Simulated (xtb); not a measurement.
# C2H10BNO (SMILES C[NH2+][BH2-]OC) at GFN2-xTB

What is the vertical singlet–triplet gap of C2H10BNO at GFN2-xTB? 

Program for the calculation: xtb 6.7.1.

18 further runs of the same task are left out: 18 set aside as unsound or not needed.

## Step 1: The structure to begin with

C2H10BNO has 15 atoms, charge 0, and is taken as a singlet. SMILES: `C[NH2+][BH2-]OC`. Geometry: relaxed at GFN2-xTB. This is one conformer, not always the lowest.

Bond lengths: C1–N2 1.457 Å, N2–B3 1.749 Å, B3–O4 1.419 Å, O4–C5 1.394 Å, C1–H6 1.087 Å, C1–H7 1.093 Å, C1–H8 1.088 Å, N2–H9 1.015 Å, N2–H10 1.014 Å, B3–H11 1.198 Å, B3–H12 1.184 Å, C5–H13 1.097 Å, C5–H14 1.093 Å, C5–H15 1.103 Å. Some angles: C1–N2–B3 112.2°, N2–B3–O4 105.4°, B3–O4–C5 119.4°, C1–N2–H9 110.7°, C1–N2–H10 112.0°, B3–N2–H9 104.6°, B3–N2–H10 107.8°, N2–C1–H6 108.9°, N2–C1–H7 112.4°, N2–C1–H8 107.9°.

## Step 2: Energy and gradient at GFN2-xTB

mol.coord reads:

```
$coord
     -1.962367196856     -0.207170675043      2.993363975930  c
      0.576744413236      0.456104297440      2.158993200124  n
      1.623142460225     -1.475687130720     -0.310727666672  b
     -0.190182037182     -1.175447444040     -2.264383226094  o
     -0.002475541223      0.884580798937     -3.894517672980  c
     -1.907754111855     -2.054755907089      3.890624837163  h
     -2.746282285135      1.176883635894      4.310181831353  h
     -3.158242580303     -0.344950606789      1.326190897001  h
      0.611685449280      2.231539786048      1.434245436807  h
      1.854633910491      0.333290996600      3.582334917192  h
      3.690918580313     -0.644075355056     -0.709951207761  h
      1.519698852163     -3.534128003753      0.560832919266  h
      1.937120455831      1.154981710110     -4.574422235359  h
     -1.234463590912      0.540386082598     -5.515581434468  h
     -0.612176778073      2.658466712124     -2.987203468763  h
$end
```

The run is started by

```bash
$ xtb mol.coord --gfn 2 -c 0 --grad > out.txt
```

Output:

```text
* xtb version 6.7.1
[...]
          :  # basis functions                  30          :
[...]
          :  # electrons                        32          :
[...]
          :  Hamiltonian                  GFN2-xTB          :
[...]
          :  net charge                          0          :
          :  unpaired electrons                  0          :
[...]
   *** convergence criteria satisfied after 11 iterations ***
[...]
         ::                     SUMMARY                     ::
         :::::::::::::::::::::::::::::::::::::::::::::::::::::
         :: total energy             -17.619440799674 Eh    ::
         :: gradient norm              0.000502805576 Eh/a0 ::
         :: HOMO-LUMO gap              8.962865206333 eV    ::
         ::.................................................::
         :: SCC energy               -17.802627829513 Eh    ::
         :: -> isotropic ES            0.065237772497 Eh    ::
         :: -> anisotropic ES          0.010013958943 Eh    ::
         :: -> anisotropic XC          0.005982509245 Eh    ::
         :: -> dispersion             -0.007878029531 Eh    ::
         :: repulsion energy           0.183187029839 Eh    ::
         :: add. restraining           0.000000000000 Eh    ::
         :: total charge              -0.000000000000 e     ::
         :::::::::::::::::::::::::::::::::::::::::::::::::::::
[...]
        16        2.0000           -0.3662205              -9.9654 (HOMO)
        17                         -0.0368412              -1.0025 (LUMO)
[...]
     #   Z          covCN         q      C6AA      α(0)
     1   6 c        3.681    -0.052    21.724     6.675
     2   7 n        3.372    -0.179    24.857     7.405
     3   5 b        3.407     0.292    16.971     6.865
     4   8 o        1.636    -0.409    21.027     6.190
     5   6 c        3.638     0.057    19.977     6.429
     6   1 h        0.925     0.072     2.069     2.249
     7   1 h        0.924     0.041     2.435     2.440
     8   1 h        0.925     0.089     1.885     2.147
     9   1 h        0.860     0.188     1.171     1.695
    10   1 h        0.860     0.183     1.198     1.715
    11   1 h        0.928    -0.177     9.243     4.754
    12   1 h        0.934    -0.143     7.319     4.230
    13   1 h        0.924     0.016     2.798     2.616
    14   1 h        0.924     0.028     2.610     2.527
[...]
     #   Z sym  total        # sym  WBO       # sym  WBO       # sym  WBO
 ---------------------------------------------------------------------------
     1   6 c    3.958 --     2 n    1.007     7 h    0.983     6 h    0.983
                             8 h    0.977
     2   7 n    3.494 --     1 c    1.007    10 h    0.952     9 h    0.948
                             3 b    0.539
     3   5 b    3.439 --     4 o    0.981    12 h    0.950    11 h    0.939
                             2 n    0.539
     4   8 o    2.100 --     5 c    1.019     3 b    0.981
     5   6 c    3.974 --     4 o    1.019    14 h    0.982    13 h    0.976
                            15 h    0.975
     6   1 h    0.995 --     1 c    0.983
     7   1 h    0.998 --     1 c    0.983
     8   1 h    0.992 --     1 c    0.977
     9   1 h    0.965 --     2 n    0.948
[...]
molecular dipole:
                 x           y           z       tot (Debye)
 q only:       -0.400       1.016       1.406
   full:       -0.407       1.529       1.540       5.612
molecular quadrupole (traceless):
[...]
          | TOTAL ENERGY              -17.619440799674 Eh   |
          | GRADIENT NORM               0.000502805576 Eh/α |
          | HOMO-LUMO GAP               8.962865206333 eV   |
           -------------------------------------------------
[...]
```

Standard error:

```text
normal termination of xtb
```

Wall time 0.063 s (1 thread of Intel Xeon Platinum 8259CL at 2.50GHz (Skylake/Cascade Lake), shared host).

## Step 3: The triplet

start.xyz reads:

```xyz
15
C2H10BNO
C     -1.03844    -0.10963     1.58402
N      0.30520     0.24136     1.14249
B      0.85893    -0.78090    -0.16443
O     -0.10064    -0.62202    -1.19826
C     -0.00131     0.46810    -2.06089
H     -1.00954    -1.08733     2.05883
H     -1.45327     0.62278     2.28085
H     -1.67127    -0.18254     0.70179
H      0.32369     1.18088     0.75897
H      0.98143     0.17637     1.89569
H      1.95315    -0.34083    -0.37569
H      0.80419    -1.87018     0.29678
H      1.02508     0.61119    -2.42068
H     -0.65325     0.28596    -2.91872
H     -0.32395     1.40680    -1.58076
```

The run is started by

```bash
$ xtb --json --gfn2 --grad -c 0 --uhf 2 --parallel 1 -- start.xyz > xtb.out
```

Output (excerpt; [...] marks lines left out):

```text
* xtb version 6.7.1
[...]
          :  # basis functions                  30          :
[...]
          :  # electrons                        32          :
[...]
          :  Hamiltonian                  GFN2-xTB          :
[...]
          :  net charge                          0          :
          :  unpaired electrons                  2          :
[...]
   *** convergence criteria satisfied after 16 iterations ***
[...]
         ::                     SUMMARY                     ::
         :::::::::::::::::::::::::::::::::::::::::::::::::::::
         :: total energy             -17.270105904435 Eh    ::
         :: gradient norm              0.222897427450 Eh/a0 ::
         :: HOMO-LUMO gap              2.395514253866 eV    ::
         ::.................................................::
         :: SCC energy               -17.453292934278 Eh    ::
         :: -> isotropic ES            0.050042740235 Eh    ::
         :: -> anisotropic ES          0.006299547056 Eh    ::
         :: -> anisotropic XC          0.007797201115 Eh    ::
         :: -> dispersion             -0.007229418423 Eh    ::
         :: repulsion energy           0.183187029843 Eh    ::
         :: add. restraining           0.000000000000 Eh    ::
         :: total charge               0.000000000000 e     ::
         :::::::::::::::::::::::::::::::::::::::::::::::::::::
[...]
        17        1.0000           -0.0099718              -0.2713 (HOMO)
        18                          0.0780617               2.1242 (LUMO)
[...]
molecular dipole:
                 x           y           z       tot (Debye)
 q only:        0.179       0.510       0.291
   full:        0.147       0.845       0.289       2.300
molecular quadrupole (traceless):
[...]
          | TOTAL ENERGY              -17.270105904435 Eh   |
          | GRADIENT NORM               0.222897427450 Eh/α |
          | HOMO-LUMO GAP               2.395514253866 eV   |
           -------------------------------------------------
[...]
```

Standard error:

```text
normal termination of xtb
```

Wall time 0.05 s (1 thread of Intel Xeon Platinum 8259CL at 2.50GHz (Skylake/Cascade Lake), shared host).

## Step 4: Summary of results

Level: GFN2-xTB.

| quantity | value |
| --- | --- |
| singlet: total energy | -17.61944 Eh |
| singlet: dipole moment | 5.61 D |
| singlet: HOMO energy | -9.97 eV |
| singlet: LUMO energy | -1.00 eV |
| singlet: HOMO–LUMO gap | 8.96 eV |
| singlet: dispersion energy | -20.68 kJ/mol |
| singlet: largest force on an atom | 0.013 eV/Å |
| singlet: mean polarisability (D4 model) | 60.7 bohr³ |
| triplet: total energy | -17.27011 Eh |
| triplet: dipole moment | 2.30 D |
| triplet: HOMO energy (partly filled) | -0.27 eV |
| triplet: LUMO energy | 2.12 eV |
| triplet: dispersion energy | -18.98 kJ/mol |
| triplet: largest force on an atom | 7.889 eV/Å |
| triplet: mean polarisability (D4 model) | 58.5 bohr³ |
| vertical energy of the triplet above the singlet | 9.506 eV |

What this shows: The method runs without spin polarisation, so open shells lack the exchange term that lowers high spin: such gaps come out too high and can have the wrong sign. At this shape the triplet lies 9.51 eV (219 kcal/mol) above the singlet. Mulliken charges (singlet) run from -0.41 on O4 to +0.29 on B3. Mulliken charges (triplet) run from -0.33 on O4 to +0.16 on B3.
